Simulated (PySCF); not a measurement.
# C₃H₆B₂O: spin-spin couplings at several levels of theory, part 4 of 4

PySCF 2.14.0. Atoms count from 0. The steps go on from the part before.

### 12 J couplings: B3LYP/cc-pVTZ

What the job is given:

```
{"job": {"kind": "j", "xc": "B3LYP", "basis": "cc-pVTZ"}, "charge": 0, "multiplicity": 1}
B      3.108940     0.469836     0.597054
O      2.095686    -0.047141    -0.094645
B      1.055899    -0.564348    -0.766958
C     -0.370571    -0.321493    -0.292220
C     -1.527260    -0.150445     0.057082
C     -2.899806     0.060066     0.473283
H      3.511163     1.574165     0.306272
H      3.593967    -0.185616     1.492289
H      1.293532    -1.222559    -1.753941
H     -3.487240    -0.866953     0.382956
H     -3.380268     0.822083    -0.160846
H     -2.955703     0.404845     1.517414
```

Method: B3LYP/cc-pVTZ indirect spin-spin coupling, non-relativistic, gas phase.

Output:

```text
coarse grid: 10240 points
cycle   1  E = -242.8680317752  dE =  5.714e-01  |g| = 7.508e-01  |ddm| = 7.812e+00
cycle   2  E = -242.5958770959  dE =  2.722e-01  |g| = 1.392e+00  |ddm| = 2.473e+00
cycle   3  E = -242.9641447631  dE = -3.683e-01  |g| = 2.209e-01  |ddm| = 1.569e+00
cycle   4  E = -242.9742138786  dE = -1.007e-02  |g| = 9.232e-02  |ddm| = 4.162e-01
cycle   5  E = -242.9756160519  dE = -1.402e-03  |g| = 5.856e-02  |ddm| = 1.727e-01
cycle   6  E = -242.9764284632  dE = -8.124e-04  |g| = 4.747e-03  |ddm| = 7.786e-02
cycle   7  E = -242.9764339805  dE = -5.517e-06  |g| = 1.550e-03  |ddm| = 1.125e-02
final grid: 99480 points
cycle   8  E = -242.9758621948  dE = -7.114e-05  |g| = 4.039e-03  |ddm| = 1.358e-01
cycle   9  E = -242.9758592658  dE =  2.929e-06  |g| = 5.109e-03  |ddm| = 1.700e-02
cycle  10  E = -242.9758655485  dE = -6.283e-06  |g| = 1.894e-03  |ddm| = 9.533e-03
cycle  11  E = -242.9758663938  dE = -8.453e-07  |g| = 3.625e-04  |ddm| = 2.696e-03
cycle  12  E = -242.9758664221  dE = -2.837e-08  |g| = 1.563e-04  |ddm| = 5.842e-04
cycle  13  E = -242.9758664266  dE = -4.427e-09  |g| = 2.394e-05  |ddm| = 1.888e-04
cycle  14  E = -242.9758664267  dE = -1.016e-10  |g| = 7.866e-06  |ddm| = 4.201e-05
converged SCF energy = -242.9758664267

Indirect spin-spin couplings (Hz)
  i      j    bonds     total        FC       PSO       DSO        SD
  0 B    1 O    1    -29.542   -35.095     6.045    -0.085    -0.407
  0 B    2 B    2      4.396     4.636     0.046    -0.374     0.088
  0 B    3 C    3      0.222     0.252     0.055    -0.079    -0.007
  0 B    6 H    1    148.830   148.579    -0.932     0.603     0.581
  0 B    7 H    1    148.407   148.154    -0.930     0.604     0.580
  0 B    8 H    3      0.829     0.921     0.504    -0.611     0.015
  0 B   10 H    6     -0.234    -0.206     0.143    -0.173     0.002
  1 O    2 B    1    -33.799   -38.589     5.312    -0.116    -0.406
  1 O    3 C    2     -3.585    -3.767     0.190    -0.008         -
  1 O    4 C    3     -0.669    -0.918     0.219     0.030         -
  1 O    5 C    4      0.527     0.519    -0.011     0.020         -
  1 O    6 H    2     -4.371    -5.322     0.806     0.145         -
  1 O    7 H    2     -4.277    -5.228     0.807     0.144         -
  1 O    8 H    2     -5.867    -6.616     0.631     0.117         -
  1 O    9 H    5     -1.147    -1.165    -0.069     0.086         -
  1 O   10 H    5     -0.462    -0.492    -0.044     0.074         -
  1 O   11 H    5     -1.816    -1.854    -0.010     0.048         -
  2 B    3 C    1     98.416    99.672    -1.728     0.256     0.216
  2 B    4 C    2     26.356    24.277     1.539    -0.131     0.671
  2 B    5 C    3      1.554     1.417     0.153    -0.072     0.056
  2 B    6 H    3      0.648     0.718     0.468    -0.558     0.020
  2 B    7 H    3      0.587     0.655     0.464    -0.553     0.021
  2 B    8 H    1    152.986   152.447    -0.922     0.879     0.582
  2 B    9 H    4     -1.779    -1.761     0.199    -0.223     0.006
  2 B   10 H    4     -1.573    -1.555     0.198    -0.227     0.010
  2 B   11 H    4     -1.720    -1.722     0.239    -0.246     0.010
  3 C    4 C    1    260.308   254.303     5.905     0.100         -
  3 C    5 C    2     10.435    10.803    -0.223    -0.145         -
  3 C    6 H    4     -1.237    -1.222     0.121    -0.135         -
  3 C    7 H    4     -1.243    -1.228     0.119    -0.133         -
  3 C    8 H    2     14.254    14.494    -0.149    -0.091         -
  3 C    9 H    3      2.256     2.010     0.667    -0.422         -
  3 C   10 H    3      1.880     1.645     0.651    -0.417         -
  3 C   11 H    3      2.393     2.149     0.664    -0.419         -
  4 C    5 C    1     60.301    62.142    -2.000     0.158         -
  4 C    8 H    3      3.246     2.741     0.812    -0.307         -
  4 C    9 H    2     -8.210    -7.991     0.012    -0.231         -
  4 C   10 H    2     -8.430    -8.268     0.057    -0.219         -
  4 C   11 H    2     -8.211    -7.959    -0.016    -0.237         -
  5 C    6 H    6     -0.200    -0.181     0.083    -0.101         -
  5 C    7 H    6     -0.201    -0.182     0.082    -0.101         -
  5 C    8 H    4     -0.461    -0.445     0.177    -0.193         -
  5 C    9 H    1    121.051   119.121     1.417     0.513         -
  5 C   10 H    1    119.346   117.387     1.443     0.516         -
  5 C   11 H    1    121.980   120.067     1.401     0.513         -
  6 H    7 H    2     17.026    17.504     1.562    -2.040         -
  6 H    8 H    4     -1.770    -1.594     0.930    -1.106         -
  6 H    9 H    7      0.151     0.237     0.449    -0.536         -
  6 H   10 H    7      0.659     0.715     0.269    -0.325         -
  6 H   11 H    7      0.163     0.211     0.213    -0.261         -
  7 H    8 H    4     -1.773    -1.599     0.925    -1.099         -
  7 H    9 H    7      0.416     0.486     0.357    -0.427         -
  7 H   10 H    7      0.534     0.615     0.410    -0.491         -
  8 H    9 H    5      1.286     1.371     0.424    -0.510         -
  8 H   11 H    5      2.004     2.136     0.737    -0.869         -
  9 H   10 H    2    -16.320   -16.204     2.658    -2.774         -
  9 H   11 H    2    -13.786   -13.655     2.705    -2.837         -
 10 H   11 H    2    -15.324   -15.202     2.674    -2.795         -
```

Wall time 27 s (1 thread of Arm Neoverse V2, shared host); peak memory 0.98 GiB.

This basis has no tight s functions, so the Fermi-contact terms are rough.

This run: J(C3,C4) 260.3 Hz, J(B2,H8) 153.0 Hz, J(B0,H6) 148.6 Hz (means over like pairs).

### 13 Side by side: spin-spin couplings

Couplings (Hz), each a mean over the pairs like the one named, with basis size and wall time:

```csv
run,C3–C4,B2–H8,B0–H6,C5–H9,B2–C3,C4–C5,B2–C4,functions,time
LDA/pcJ-1,145.4,124.6,123.7,104.4,92.8,51.8,21.4,222,13 s
PBE/pcJ-1,153.4,151.3,148.6,126.3,106.9,63.4,23.7,222,18 s
KT2/pcJ-1,136.9,162.9,157.6,133.8,93.6,51.4,20.7,222,18 s
PBE0/pcJ-1,160.1,154.2,150.1,130.9,110.7,69.6,22.9,222,21 s
B97-2/pcJ-1,158.2,155.8,153.4,124.6,115.7,69.1,23.3,222,20 s
CAM-B3LYP/pcJ-1,164.9,159.6,155.7,136.2,112.5,71.8,23.7,222,29 s
BHandHLYP/pcJ-1,179.4,170.3,165.6,150.0,122.9,83.9,22.0,222,22 s
B3LYP/pcJ-0,136.8,150.3,142.2,119.4,94.1,54.2,9.8,96,6.1 s
B3LYP/def2-TZVP,158.7,155.7,152.6,130.7,118.9,70.6,25.3,222,21 s
B3LYP/cc-pVTZ,260.3,153.0,148.6,120.8,98.4,60.3,26.4,264,27 s
```

### 14 What came out

This closing draws on all 4 parts.

| quantity | value |
| --- | --- |
| point group | C1 |
| rotational constants (main isotopes) | 14.80, 1.33, 1.25 GHz |
| largest coupling of the table (LDA/pcJ-1) | ¹J(C,C) C3–C4, 145.4 Hz |
| range of J(C3,C4), mean over like pairs | 136.8 to 260.3 Hz |

What this shows: Single values in the summary come from the first run of each kind that ended normally (LDA/pcJ-1), which need not be the best level. Over 6 steps the energy fell by 0.173 eV; of the close pairs, B0–H7 changed most, 1.157 to 1.211 Å. In the run at LDA/pcJ-1, the largest coupling of the table is C3–C4, 145.4 Hz, of which the Fermi-contact term gives 141.2 Hz. Couplings across rotatable bonds belong to this one conformer; where others are populated, the observed values are averages. The coupling C3–C4, as a mean over pairs of its kind, runs from 136.8 Hz (B3LYP/pcJ-0) to 260.3 Hz (B3LYP/cc-pVTZ). Couplings from bases without tight functions are rough.
